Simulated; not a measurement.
# BaTl2S4: what a guessed cell relaxes into, part 2 of 3

The task: take a trial cell of BaTl2S4 to zero force and stress.

DFT PBE, scalar-relativistic, plane waves, PAW. Earlier steps stand in the parts before.

### 3 Rough relaxation on the coarse mesh

Input file input.yaml:

```yaml
crystal:
  lattice:
    - [3.52755862, 2.03663692, 4.64830943]
    - [-3.52755862, 2.03663692, 4.64830943]
    - [0.0, -4.07327384, 4.64830943]
  atoms:
    - { symbol: Ba, position: [0.0, 0.0, 0.0] }
    - { symbol: Tl, position: [0.7087517, 0.7087517, 0.7087517] }
    - { symbol: Tl, position: [0.2912483, 0.2912483, 0.2912483] }
    - { symbol: S, position: [0.5, 0.5, 0.5] }
    - { symbol: S, position: [0.0, 0.0, 0.5] }
    - { symbol: S, position: [0.5, 0.0, 0.0] }
    - { symbol: S, position: [0.0, 0.5, 0.0] }
basis:
  ecutwfc: 420
kpoints:
  mp_grid: { grid: [3, 3, 3] }
hamiltonian:
  xc: pbe
scf:
  occupations: { method: gaussian, width: 0.1 }
  lower_state_search: "off"
output:
  forces: true
  stress: true
  eigenvalues: true
relax:
  adjacent_minimum: "off"
  f_tol: 0.04
  max_steps: 70
  cell: { stress_tol: 0.4 }
```

The run is started by

```sh
$ dft run input.yaml --threads 1 --pin off --max-ram 2560MiB --backend cpu --events-out ev --progress --plain --runs-dir out
```

Standard output:

```text
Warning: RAYON_NUM_THREADS=1 ignored (pool sized by the plan → 1); use --threads N
Engine: dft, x86_64-unknown-linux-gnu
Pseudopotentials: kind: paw
Pseudopotential: Ba, paw, valence charge 10, recommended cutoff 420 eV (normal), Ba.paw
Pseudopotential: Tl, paw, valence charge 13, recommended cutoff 420 eV (normal), Tl.paw
Pseudopotential: S, paw, valence charge 6, recommended cutoff 420 eV (normal), S.paw
Functional definition: PBE
  parameter kappa = 0.804
  parameter beta = 0.06672455060314922
  exchange = pbe_x(kappa = kappa, mu = beta*pi^2/3)
  correlation = pbe_c(beta = beta)
Crystal: 7 atoms, lattice volume = 200.371 Å³
Basis set: ecut = 420 eV, 3909 PW (Γ), exchange–correlation on 90×90×90 points (8 copies of the dense FFT grid, shifted against one another)
Bands: 37, of which v1, the nominal top of the filled ones, is band 30 counted from 1 (29 counted from 0)
Symmetry: 12 space group operations
Space group: R-3m (ITA 166), of the structure as read, at distance tolerance 5.9e-5 Å
k-points: 6 of 27
Non-local potential: Ba, projectors of the file, l = 0: 3, l = 1: 2, l = 2: 2, l = 3: 2
Non-local potential: Tl, projectors of the file, l = 0: 2, l = 1: 2, l = 2: 2, l = 3: 1
Non-local potential: S, projectors of the file, l = 0: 2, l = 1: 2, l = 2: 2
PAW form: soft (Blöchl's): semilocal exchange-correlation on the pseudo side does not see the compensation charge
PAW one-centre angular grid: Ba, 194 points (default); XC on 64 Gauss nodes
PAW one-centre angular grid: Tl, 590 points (default); XC on 64 Gauss nodes
PAW one-centre angular grid: S, 110 points (default); XC on 64 Gauss nodes
Initial density: superposition of atomic densities (neutral atoms: chi_scale 0, normalization atom), corrected by the library's trained network
Initial wavefunctions: pseudopotential atomic-orbital guess
Functional: x = pbe(κ = 0.804, μ = 0.2195149727645171), c = pbe(β = 0.06672455060314922)
SCF iter   1: F=—  HF=-32447.745882 eV  |F-HF|=—  |Δ(HF+E_count)|=         —  Δρ=3.58e-3  dr2=5.85e-2  ethr=1.77e-3  ⟨swp⟩=9.0  Hψ=1180  notcnv=0
preconditioner: auto → Kerker (q_TF=auto, 2.232 Å⁻¹)  [metal: Δε(μ)=0.065 eV  Ē_g=10.382 eV  σ=0.100 eV  W_gap=0.35  n_scr=32 (ndim 8)  ℏωp=20.0 eV  f_vac=0.000  D(μ)=4.00/eV (n_scr^D=20)]
SCF iter   2: F=—  HF=-32447.742145 eV  |F-HF|=—  |Δ(HF+E_count)|=   3.74e-3  Δρ=1.89e-3  dr2=1.90e-2  ethr=9.76e-5  ⟨swp⟩=1.0  Hψ=270  notcnv=0
SCF iter   3: F=—  HF=-32447.740628 eV  |F-HF|=—  |Δ(HF+E_count)|=   1.52e-3  Δρ=2.71e-4  dr2=4.91e-4  ethr=3.17e-5  ⟨swp⟩=1.2  Hψ=210  notcnv=0
SCF iter   4: F=—  HF=-32447.740598 eV  |F-HF|=—  |Δ(HF+E_count)|=   3.04e-5  Δρ=1.04e-4  dr2=7.95e-5  ethr=8.18e-7  ⟨swp⟩=2.3  Hψ=296  notcnv=0
SCF iter   5: F=—  HF=-32447.740483 eV  |F-HF|=—  |Δ(HF+E_count)|=   1.15e-4  Δρ=3.76e-5  dr2=8.82e-6  ethr=1.33e-7  ⟨swp⟩=2.3  Hψ=329  notcnv=0
SCF iter   6: F=—  HF=-32447.740482 eV  |F-HF|=—  |Δ(HF+E_count)|=   1.48e-6  Δρ=1.07e-5  dr2=5.15e-7  ethr=1.47e-8  ⟨swp⟩=2.5  Hψ=357  notcnv=0
SCF iter   7: F=-32447.740482 eV  HF=-32447.740482 eV  |F-HF|=3.12e-8  |Δ(HF+E_count)|=   1.60e-7  Δρ=3.74e-6  dr2=5.57e-8  ethr=1.67e-10  ⟨swp⟩=9.2  Hψ=998  notcnv=0
SCF 1 converged in 7 iterations: F = -32447.740482 eV  dr2 = 5.57e-8
relax step   1: F+E_penalty+E_count = -32447.74048190 eV  Δ(F+E_penalty+E_count) = +0.000e0 eV  max|allowed force component| = 4.352e-1 eV/Å  Δτ_max = 0.0000 Å  P = +1.443 GPa  Ω = 200.371 Å³  (7 SCF iters, dr2 threshold 1.00e-7 eV, accepted)
Crystal: 7 atoms, lattice volume = 212.230 Å³
Basis set: ecut = 420 eV, 4191 PW (Γ), exchange–correlation on 90×90×90 points (8 copies of the dense FFT grid, shifted against one another)
Initial density: handed on by an earlier stage of this run
Initial wavefunctions: those handed on with the density
iter 1 solved again at ethr=2.28e-4 eV; its pass at ethr=3.10e-3 eV (dr2=1.37e-1 eV) is discarded
SCF iter   1: F=—  HF=-32448.119114 eV  |F-HF|=—  |Δ(HF+E_count)|=         —  Δρ=5.12e-3  dr2=1.37e-1  ethr=2.28e-4  ⟨swp⟩=1.7  Hψ=1446  notcnv=0
preconditioner: auto → Kerker (q_TF=auto, 2.210 Å⁻¹)  [metal: Δε(μ)=0.090 eV  Ē_g=10.447 eV  σ=0.100 eV  W_gap=0.40  n_scr=50 (ndim 8)  ℏωp=19.4 eV  f_vac=0.005  D(μ)=5.76/eV (n_scr^D=50)]
SCF iter   2: F=—  HF=-32448.105704 eV  |F-HF|=—  |Δ(HF+E_count)|=   1.34e-2  Δρ=2.71e-3  dr2=4.30e-2  ethr=2.28e-4  ⟨swp⟩=1.3  Hψ=224  notcnv=0
SCF iter   3: F=—  HF=-32448.100276 eV  |F-HF|=—  |Δ(HF+E_count)|=   5.43e-3  Δρ=5.00e-4  dr2=1.65e-3  ethr=7.16e-5  ⟨swp⟩=2.3  Hψ=370  notcnv=0
SCF iter   4: F=—  HF=-32448.100108 eV  |F-HF|=—  |Δ(HF+E_count)|=   1.68e-4  Δρ=1.66e-4  dr2=1.70e-4  ethr=2.74e-6  ⟨swp⟩=2.5  Hψ=396  notcnv=0
SCF iter   5: F=—  HF=-32448.100005 eV  |F-HF|=—  |Δ(HF+E_count)|=   1.03e-4  Δρ=7.83e-5  dr2=4.03e-5  ethr=2.83e-7  ⟨swp⟩=2.3  Hψ=404  notcnv=0
SCF iter   6: F=—  HF=-32448.100002 eV  |F-HF|=—  |Δ(HF+E_count)|=   2.93e-6  Δρ=2.21e-5  dr2=2.77e-6  ethr=6.71e-8  ⟨swp⟩=2.2  Hψ=375  notcnv=0
SCF iter   7: F=-32448.100003 eV  HF=-32448.100003 eV  |F-HF|=9.46e-8  |Δ(HF+E_count)|=   5.23e-7  Δρ=6.16e-6  dr2=1.51e-7  ethr=1.17e-9  ⟨swp⟩=9.8  Hψ=1361  notcnv=0
SCF 2 converged in 7 iterations: F = -32448.100003 eV  dr2 = 1.51e-7
relax step   2: F+E_penalty+E_count = -32448.10000279 eV  Δ(F+E_penalty+E_count) = -3.595e-1 eV  max|allowed force component| = 1.792e-1 eV/Å  Δτ_max = 0.0102 Å  P = +0.488 GPa  Ω = 212.230 Å³  energy of the carried Pulay correction = -1.272e-3 eV  (7 SCF iters, dr2 threshold 7.00e-7 eV, accepted)
Crystal: 7 atoms, lattice volume = 220.319 Å³
Basis set: ecut = 420 eV, 4323 PW (Γ), exchange–correlation on 90×90×90 points (8 copies of the dense FFT grid, shifted against one another)
iter 1 solved again at ethr=6.78e-4 eV; its pass at ethr=3.10e-3 eV (dr2=4.07e-1 eV) is discarded
SCF iter   1: F=—  HF=-32448.340652 eV  |F-HF|=—  |Δ(HF+E_count)|=         —  Δρ=8.82e-3  dr2=4.07e-1  ethr=6.78e-4  ⟨swp⟩=2.2  Hψ=1611  notcnv=0
preconditioner: auto → LDOS  [metal: Δε(μ)=0.013 eV  Ē_g=10.605 eV  σ=0.100 eV  W_gap=0.08  n_scr=50 (ndim 8)  ℏωp=19.1 eV  f_vac=0.031  D(μ)=12.84/eV (n_scr^D=124)  β→1.0]
SCF iter   2: F=—  HF=-32448.297961 eV  |F-HF|=—  |Δ(HF+E_count)|=   4.27e-2  Δρ=4.39e-3  dr2=1.03e-1  ethr=6.78e-4  ⟨swp⟩=1.0  Hψ=222  notcnv=0
SCF iter   3: F=—  HF=-32448.288556 eV  |F-HF|=—  |Δ(HF+E_count)|=   9.40e-3  Δρ=2.25e-3  dr2=2.81e-2  ethr=1.72e-4  ⟨swp⟩=2.3  Hψ=349  notcnv=0
SCF iter   4: F=—  HF=-32448.285777 eV  |F-HF|=—  |Δ(HF+E_count)|=   2.78e-3  Δρ=7.47e-4  dr2=3.89e-3  ethr=4.68e-5  ⟨swp⟩=2.0  Hψ=355  notcnv=0
SCF iter   5: F=—  HF=-32448.285484 eV  |F-HF|=—  |Δ(HF+E_count)|=   2.93e-4  Δρ=4.53e-4  dr2=6.90e-4  ethr=6.48e-6  ⟨swp⟩=2.5  Hψ=386  notcnv=0
SCF iter   6: F=—  HF=-32448.285235 eV  |F-HF|=—  |Δ(HF+E_count)|=   2.50e-4  Δρ=1.40e-4  dr2=1.20e-4  ethr=1.15e-6  ⟨swp⟩=3.0  Hψ=420  notcnv=0
SCF iter   7: F=—  HF=-32448.285221 eV  |F-HF|=—  |Δ(HF+E_count)|=   1.39e-5  Δρ=2.43e-5  dr2=1.58e-6  ethr=2.00e-7  ⟨swp⟩=2.0  Hψ=352  notcnv=0
SCF iter   8: F=-32448.285221 eV  HF=-32448.285221 eV  |F-HF|=6.40e-8  |Δ(HF+E_count)|=   7.64e-7  Δρ=7.18e-6  dr2=1.27e-7  ethr=1.17e-9  ⟨swp⟩=10.7  Hψ=1500  notcnv=0
SCF 3 converged in 8 iterations: F = -32448.285221 eV  dr2 = 1.27e-7
relax step   3: F+E_penalty+E_count = -32448.28522137 eV  Δ(F+E_penalty+E_count) = -1.852e-1 eV  max|allowed force component| = 6.198e-3 eV/Å  Δτ_max = 0.0127 Å  P = +0.406 GPa  Ω = 220.319 Å³  energy of the carried Pulay correction = -2.098e-3 eV  (8 SCF iters, dr2 threshold 7.00e-7 eV, accepted)
Crystal: 7 atoms, lattice volume = 227.053 Å³
Basis set: ecut = 420 eV, 4407 PW (Γ), exchange–correlation on 90×90×90 points (8 copies of the dense FFT grid, shifted against one another)
iter 1 solved again at ethr=1.93e-4 eV; its pass at ethr=3.10e-3 eV (dr2=1.16e-1 eV) is discarded
SCF iter   1: F=—  HF=-32448.308547 eV  |F-HF|=—  |Δ(HF+E_count)|=         —  Δρ=4.28e-3  dr2=1.16e-1  ethr=1.93e-4  ⟨swp⟩=2.2  Hψ=1680  notcnv=0
preconditioner: auto → LDOS  [metal: Δε(μ)=0.004 eV  Ē_g=10.595 eV  σ=0.100 eV  W_gap=0.03  n_scr=44 (ndim 8)  ℏωp=18.8 eV  f_vac=0.044  D(μ)=12.96/eV (n_scr^D=130)  β→1.0]
SCF iter   2: F=—  HF=-32448.298436 eV  |F-HF|=—  |Δ(HF+E_count)|=   1.01e-2  Δρ=2.24e-3  dr2=2.91e-2  ethr=1.93e-4  ⟨swp⟩=1.0  Hψ=222  notcnv=0
SCF iter   3: F=—  HF=-32448.296921 eV  |F-HF|=—  |Δ(HF+E_count)|=   1.51e-3  Δρ=1.39e-3  dr2=1.12e-2  ethr=4.86e-5  ⟨swp⟩=2.5  Hψ=368  notcnv=0
SCF iter   4: F=—  HF=-32448.295737 eV  |F-HF|=—  |Δ(HF+E_count)|=   1.18e-3  Δρ=5.22e-4  dr2=1.85e-3  ethr=1.87e-5  ⟨swp⟩=2.5  Hψ=375  notcnv=0
SCF iter   5: F=—  HF=-32448.295557 eV  |F-HF|=—  |Δ(HF+E_count)|=   1.81e-4  Δρ=2.46e-4  dr2=2.57e-4  ethr=3.08e-6  ⟨swp⟩=2.3  Hψ=411  notcnv=0
SCF iter   6: F=—  HF=-32448.295434 eV  |F-HF|=—  |Δ(HF+E_count)|=   1.23e-4  Δρ=7.82e-5  dr2=3.87e-5  ethr=4.29e-7  ⟨swp⟩=2.2  Hψ=364  notcnv=0
SCF iter   7: F=—  HF=-32448.295428 eV  |F-HF|=—  |Δ(HF+E_count)|=   5.22e-6  Δρ=1.72e-5  dr2=1.39e-6  ethr=6.45e-8  ⟨swp⟩=2.3  Hψ=392  notcnv=0
SCF iter   8: F=-32448.295428 eV  HF=-32448.295428 eV  |F-HF|=2.57e-8  |Δ(HF+E_count)|=   1.45e-7  Δρ=5.04e-6  dr2=6.06e-8  ethr=1.17e-9  ⟨swp⟩=9.7  Hψ=1422  notcnv=0
SCF 4 converged in 8 iterations: F = -32448.295428 eV  dr2 = 6.06e-8
relax step   4: F+E_penalty+E_count = -32448.29542813 eV  Δ(F+E_penalty+E_count) = -1.021e-2 eV  max|allowed force component| = 7.775e-2 eV/Å  Δτ_max = 0.0332 Å  P = -0.123 GPa  Ω = 227.053 Å³  energy of the carried Pulay correction = -2.762e-3 eV  (8 SCF iters, dr2 threshold 7.00e-7 eV, accepted)
Crystal: 7 atoms, lattice volume = 225.602 Å³
Basis set: ecut = 420 eV, 4419 PW (Γ), exchange–correlation on 90×90×90 points (8 copies of the dense FFT grid, shifted against one another)
iter 1 solved again at ethr=4.36e-6 eV; its pass at ethr=3.10e-3 eV (dr2=2.62e-3 eV) is discarded
SCF iter   1: F=—  HF=-32448.298190 eV  |F-HF|=—  |Δ(HF+E_count)|=         —  Δρ=1.13e-3  dr2=2.70e-3  ethr=4.36e-6  ⟨swp⟩=3.0  Hψ=1492  notcnv=0
preconditioner: auto → LDOS  [metal: Δε(μ)=0.022 eV  Ē_g=10.590 eV  σ=0.100 eV  W_gap=0.12  n_scr=44 (ndim 8)  ℏωp=18.8 eV  f_vac=0.024  D(μ)=10.98/eV (n_scr^D=92)  β→1.0]
SCF iter   2: F=—  HF=-32448.297836 eV  |F-HF|=—  |Δ(HF+E_count)|=   3.54e-4  Δρ=6.99e-4  dr2=1.28e-3  ethr=4.36e-6  ⟨swp⟩=2.5  Hψ=428  notcnv=0
SCF iter   3: F=—  HF=-32448.297400 eV  |F-HF|=—  |Δ(HF+E_count)|=   4.36e-4  Δρ=1.69e-4  dr2=8.83e-5  ethr=2.14e-6  ⟨swp⟩=2.5  Hψ=407  notcnv=0
SCF iter   4: F=—  HF=-32448.297296 eV  |F-HF|=—  |Δ(HF+E_count)|=   1.04e-4  Δρ=5.33e-5  dr2=1.26e-5  ethr=1.47e-7  ⟨swp⟩=3.0  Hψ=447  notcnv=0
SCF iter   5: F=—  HF=-32448.297294 eV  |F-HF|=—  |Δ(HF+E_count)|=   2.15e-6  Δρ=1.68e-5  dr2=1.21e-6  ethr=2.10e-8  ⟨swp⟩=2.3  Hψ=425  notcnv=0
SCF iter   6: F=-32448.297293 eV  HF=-32448.297293 eV  |F-HF|=2.61e-7  |Δ(HF+E_count)|=   1.77e-7  Δρ=6.33e-6  dr2=2.94e-7  ethr=6.30e-10  ⟨swp⟩=8.8  Hψ=1367  notcnv=0
SCF 5 converged in 6 iterations: F = -32448.297293 eV  dr2 = 2.94e-7
relax step   5: F+E_penalty+E_count = -32448.29729311 eV  Δ(F+E_penalty+E_count) = -1.865e-3 eV  max|allowed force component| = 7.863e-2 eV/Å  Δτ_max = 0.0307 Å  P = -0.054 GPa  Ω = 225.602 Å³  energy of the carried Pulay correction = -2.621e-3 eV  (6 SCF iters, dr2 threshold 3.78e-7 eV, accepted)
Crystal: 7 atoms, lattice volume = 225.237 Å³
iter 1 solved again at ethr=5.98e-6 eV; its pass at ethr=3.10e-3 eV (dr2=3.59e-3 eV) is discarded
SCF iter   1: F=—  HF=-32448.298679 eV  |F-HF|=—  |Δ(HF+E_count)|=         —  Δρ=8.18e-4  dr2=3.62e-3  ethr=5.98e-6  ⟨swp⟩=2.7  Hψ=1122  notcnv=0
preconditioner: auto → LDOS  [metal: Δε(μ)=0.033 eV  Ē_g=10.595 eV  σ=0.100 eV  W_gap=0.18  n_scr=44 (ndim 8)  ℏωp=18.8 eV  f_vac=0.027  D(μ)=10.87/eV (n_scr^D=92)  β→1.0]
SCF iter   2: F=—  HF=-32448.298450 eV  |F-HF|=—  |Δ(HF+E_count)|=   2.30e-4  Δρ=4.85e-4  dr2=1.14e-3  ethr=5.98e-6  ⟨swp⟩=2.8  Hψ=359  notcnv=0
SCF iter   3: F=—  HF=-32448.298409 eV  |F-HF|=—  |Δ(HF+E_count)|=   4.05e-5  Δρ=3.63e-4  dr2=7.95e-4  ethr=1.91e-6  ⟨swp⟩=2.0  Hψ=352  notcnv=0
SCF iter   4: F=—  HF=-32448.298293 eV  |F-HF|=—  |Δ(HF+E_count)|=   1.17e-4  Δρ=1.01e-4  dr2=5.50e-5  ethr=1.33e-6  ⟨swp⟩=2.2  Hψ=365  notcnv=0
SCF iter   5: F=—  HF=-32448.298203 eV  |F-HF|=—  |Δ(HF+E_count)|=   8.99e-5  Δρ=2.83e-5  dr2=1.84e-6  ethr=9.17e-8  ⟨swp⟩=2.2  Hψ=373  notcnv=0
SCF iter   6: F=—  HF=-32448.298202 eV  |F-HF|=—  |Δ(HF+E_count)|=   2.03e-7  Δρ=8.77e-6  dr2=4.03e-7  ethr=6.44e-10  ⟨swp⟩=9.5  Hψ=1421  notcnv=0
SCF iter   7: F=-32448.298202 eV  HF=-32448.298202 eV  |F-HF|=4.59e-8  |Δ(HF+E_count)|=   4.13e-8  Δρ=3.34e-6  dr2=5.44e-8  ethr=6.44e-10  ⟨swp⟩=5.0  Hψ=860  notcnv=0
SCF 6 converged in 7 iterations: F = -32448.298202 eV  dr2 = 5.44e-8
relax step   6: F+E_penalty+E_count = -32448.29820237 eV  Δ(F+E_penalty+E_count) = -9.093e-4 eV  max|allowed force component| = 2.132e-2 eV/Å  Δτ_max = 0.0155 Å  P = +0.011 GPa  Ω = 225.237 Å³  energy of the carried Pulay correction = -2.585e-3 eV  (7 SCF iters, dr2 threshold 3.86e-7 eV, accepted)
Initial wavefunctions: pseudopotential atomic-orbital guess (no wavefunctions were taken with the density)
iter 1 solved again at ethr=8.88e-8 eV; its pass at ethr=3.10e-3 eV (dr2=5.33e-5 eV) is discarded
SCF iter   1: F=—  HF=-32448.304628 eV  |F-HF|=—  |Δ(HF+E_count)|=         —  Δρ=1.31e-4  dr2=3.89e-6  ethr=8.88e-8  ⟨swp⟩=3.0  Hψ=1841  notcnv=0
preconditioner: auto → LDOS  [metal: Δε(μ)=0.028 eV  Ē_g=10.594 eV  σ=0.100 eV  W_gap=0.16  n_scr=44 (ndim 8)  ℏωp=18.8 eV  f_vac=0.027  D(μ)=11.12/eV (n_scr^D=94)  β→1.0]
SCF iter   2: F=—  HF=-32448.304680 eV  |F-HF|=—  |Δ(HF+E_count)|=   5.11e-5  Δρ=1.10e-5  dr2=1.91e-7  ethr=6.48e-9  ⟨swp⟩=2.0  Hψ=404  notcnv=0
SCF iter   3: F=—  HF=-32448.304680 eV  |F-HF|=—  |Δ(HF+E_count)|=   7.38e-8  Δρ=5.66e-6  dr2=8.07e-8  ethr=3.18e-10  ⟨swp⟩=2.2  Hψ=395  notcnv=0
SCF iter   4: F=—  HF=-32448.304680 eV  |F-HF|=—  |Δ(HF+E_count)|=   2.18e-8  Δρ=2.33e-6  dr2=1.38e-8  ethr=1.34e-10  ⟨swp⟩=2.0  Hψ=294  notcnv=0
SCF iter   5: F=-32448.304680 eV  HF=-32448.304680 eV  |F-HF|=2.42e-9  |Δ(HF+E_count)|=   2.73e-9  Δρ=7.87e-7  dr2=2.70e-9  ethr=7.47e-12  ⟨swp⟩=5.2  Hψ=890  notcnv=0
SCF 7 converged in 5 iterations: F = -32448.304680 eV  dr2 = 2.70e-9
relax step   7: F+E_penalty+E_count = -32448.30467959 eV  Δ(F+E_penalty+E_count) = -6.477e-3 eV  max|allowed force component| = 2.020e-2 eV/Å  Δτ_max = 0.0000 Å  P = +0.054 GPa  Ω = 225.237 Å³  stress off target by 8.90e-2 GPa  SCF on the basis re-selected at this cell (its energy is not comparable with the rows above)  (5 SCF iters)
basis re-selected at this cell: Δ(F+E_penalty+E_count) = -6.477e-3 eV, ΔP = +0.044 GPa vs the last step (what re-selecting the basis moved, of the pressure what is left beyond the Pulay correction that the steps carried, after the strain that the cell walked since its last selection, with what the two solves' SCF thresholds leave and, on support functions, any second-order correction that the steps lacked; it is no measure of the basis error at this ecutwfc). This SCF's stress stands 8.90e-2 GPa from its target on what of the cell is left free (relax.cell.stress_tol is 4.00e-1 GPa) and its largest allowed force component is 2.02e-2 eV/Å (relax.f_tol is 4.00e-2 eV/Å): within both
SCF converged after 5 iterations
Free energy (F): -32448.304680 eV
Harris-Foulkes:  -32448.304680 eV  (|F-HF|=2.42e-9)
Internal energy: -32448.249049 eV  (E = F + TS)
E sigma→0 (E₀):  -32448.276864 eV
Entropy (-TS):   -0.055631 eV (-7.947 meV/atom)
Fermi energy:    4.249106 eV
--- Per-component energies (eV) ---
  E_band       = -209.315437
  E_kinetic    = 1259.269483
  E_local      = -3379.133836  (includes V_loc(G=0)·N_el)
  E_nonlocal   = 807.228943
  E_hartree    = 1237.013976
  E_xc         = -1011.700771
  E_vxc        = -761.323307  (∫ρ·V_xc dr)
  E_paw        = -27960.649511  (= ΣΔE_a)
  E_vpaw       = -609.382952  (= ΣTr[D̂ρ^β])
  E_aug_tail   = 0.000073  (compensation charges beyond the density's cutoff)
  E_ewald      = -3400.277407
  E_smearing   = -0.055631  (= −TS)
  E_closure    = 0.000000  (closes the sum)
  Σ components = -32448.304680   (vs F -32448.304680, Δ=0.00e0)
--- Forces (eV/Å), atoms counted from 1 ---
  atom   1  Ba     0.00000000     0.00000000     0.00000000
  atom   2  Tl     0.00000000     0.00000000    -0.02019811
  atom   3  Tl    -0.00000000    -0.00000000     0.02019811
  atom   4  S      0.00000000     0.00000000     0.00000000
  atom   5  S     -0.00000000    -0.00000000     0.00000000
  atom   6  S     -0.00000000    -0.00000000    -0.00000000
  atom   7  S     -0.00000000    -0.00000000    -0.00000000
  max |Σ_I F_I| component: 1.85e-17 eV/Å
--- Stress (GPa, compression-positive) ---
        0.088989       0.000000       0.000000
        0.000000       0.088989      -0.000000
        0.000000       0.000000      -0.014619
  P = ⅓ Tr σ = 0.0545 GPa (0.545 kbar)
--- Band table (eV; the first three rows and the last of 6) ---
  k-point 0: bands = ["-21.7020", "-7.7068", "-7.3080", "-7.3080", "-7.2890", "-7.1021", "-7.0656", "-7.0656", "-6.4346", "-6.4346", "-6.3876", "-6.2939", "-6.2939", "-6.2902", "-6.2902", "-5.7901", "-5.6165", "-5.6165", "-1.9241", "0.8843", "1.5816", "2.4715", "2.4715", "2.7118", "2.7118", "3.7555", "3.8212", "3.8212", "4.1088", "4.4396", "4.4396", "6.7544", "6.7544", "6.8057", "7.4094", "8.8847", "8.8847"]
  k-point 1: bands = ["-21.7013", "-7.9568", "-7.5466", "-7.3182", "-7.2326", "-7.1483", "-7.0622", "-6.6176", "-6.4509", "-6.4373", "-6.3089", "-6.2981", "-6.2923", "-6.2890", "-6.2697", "-5.8261", "-5.5898", "-5.4854", "-1.4652", "-0.2990", "1.7683", "2.3506", "2.7481", "2.8210", "2.9657", "3.3849", "3.7081", "3.7456", "3.9835", "4.2234", "4.2324", "5.8280", "7.6797", "7.7962", "8.3852", "9.0439", "9.5574"]
  k-point 2: bands = ["-21.7006", "-8.0342", "-7.7557", "-7.5461", "-7.2883", "-7.1013", "-6.6607", "-6.5512", "-6.4567", "-6.4320", "-6.3029", "-6.2963", "-6.2926", "-6.2890", "-6.1289", "-5.8138", "-5.5583", "-5.4022", "-1.2831", "-0.8550", "1.9623", "2.4984", "2.6193", "2.6331", "2.9431", "3.0353", "3.6225", "3.6559", "3.9957", "4.3688", "4.4962", "5.2905", "7.7502", "8.2870", "8.9569", "9.3595", "9.4366"]
  k-point 5: bands = ["-21.6998", "-8.0797", "-7.7756", "-7.7599", "-7.5625", "-6.6562", "-6.6338", "-6.5614", "-6.4521", "-6.4403", "-6.3004", "-6.2978", "-6.2932", "-6.2929", "-5.9390", "-5.6588", "-5.5866", "-5.3752", "-1.9127", "0.1002", "1.4230", "1.8828", "2.5568", "2.9334", "2.9344", "2.9794", "3.3430", "3.7168", "3.8376", "4.0414", "4.2606", "6.4054", "8.1018", "8.5546", "8.7157", "9.6276", "10.0835"]
--- Relaxed structure (6 steps of the walk, 6 accepted, 1 SCFs on fresh bases) ---
  F+E_penalty+E_count = -32448.30467959 eV   max|allowed force component| = 2.020e-2 eV/Å   (the final SCF, on the basis selected at the relaxed cell)
  cell:  # Å, volume = 225.2370 Å³
    - [3.9284238999214987, 2.268076596110636, 4.213202694786735]
    - [-3.9284238999214987, 2.268076596110636, 4.213202694786735]
    - [6.892161358372529e-18, -4.536153192221272, 4.213202694786735]
  atoms:
    - { symbol: Ba, position: [-5.331349884451656e-20, -5.3313498844516555e-20, -5.331349884451671e-20] }
    - { symbol: Tl, position: [0.710214892672776, 0.710214892672776, 0.710214892672776] }
    - { symbol: Tl, position: [0.2897851073272241, 0.2897851073272241, 0.2897851073272241] }
    - { symbol: S, position: [0.5, 0.5, 0.5] }
    - { symbol: S, position: [-2.7755575615628914e-17, -2.7755575615628914e-17, 0.5] }
    - { symbol: S, position: [0.5, 2.7755575615628914e-17, -2.7755575615628914e-17] }
    - { symbol: S, position: [2.7755575615628914e-17, 0.5, -2.7755575615628914e-17] }
```

It took 20 s on 1 thread of AMD EPYC 7B13 (Zen 3), shared host; peak memory 0.52 GiB.

Relaxation path:

```csv
step,E - E(step 1) (eV/cell),largest force component (eV/Å),pressure (GPa),volume (Å³)
1,0.0000,0.4352,1.44,200.37
2,-0.3595,0.1792,0.49,212.23
3,-0.5447,0.0062,0.41,220.32
4,-0.5549,0.0777,-0.12,227.05
5,-0.5568,0.0786,-0.05,225.60
6,-0.5577,0.0213,0.01,225.24
7,-0.5642,0.0202,0.05,225.24
```

Step 1 is the start. Step 7 repeats the geometry before it on a plane-wave basis chosen anew for that cell, so its energy need not be comparable with the rows above.

Lengths and angles in the start's conventional setting:

|  | before | after | change |
| --- | --- | --- | --- |
| a (Å) | 7.055 | 7.857 | +11.4 % |
| b (Å) | 7.055 | 7.857 | +11.4 % |
| c (Å) | 13.945 | 12.640 | -9.4 % |
| volume (Å³/atom) | 28.62 | 32.18 | +12.4 % |
| shortest distance (Å) | 2.677 | 2.657 | -0.7 % |
| space group (0.01 Å) | R-3m | R-3m | same |

Forces and stress were held to the start's 12 operations: a distortion of lower symmetry was not tested.

(Continued in part 3 of 3.)
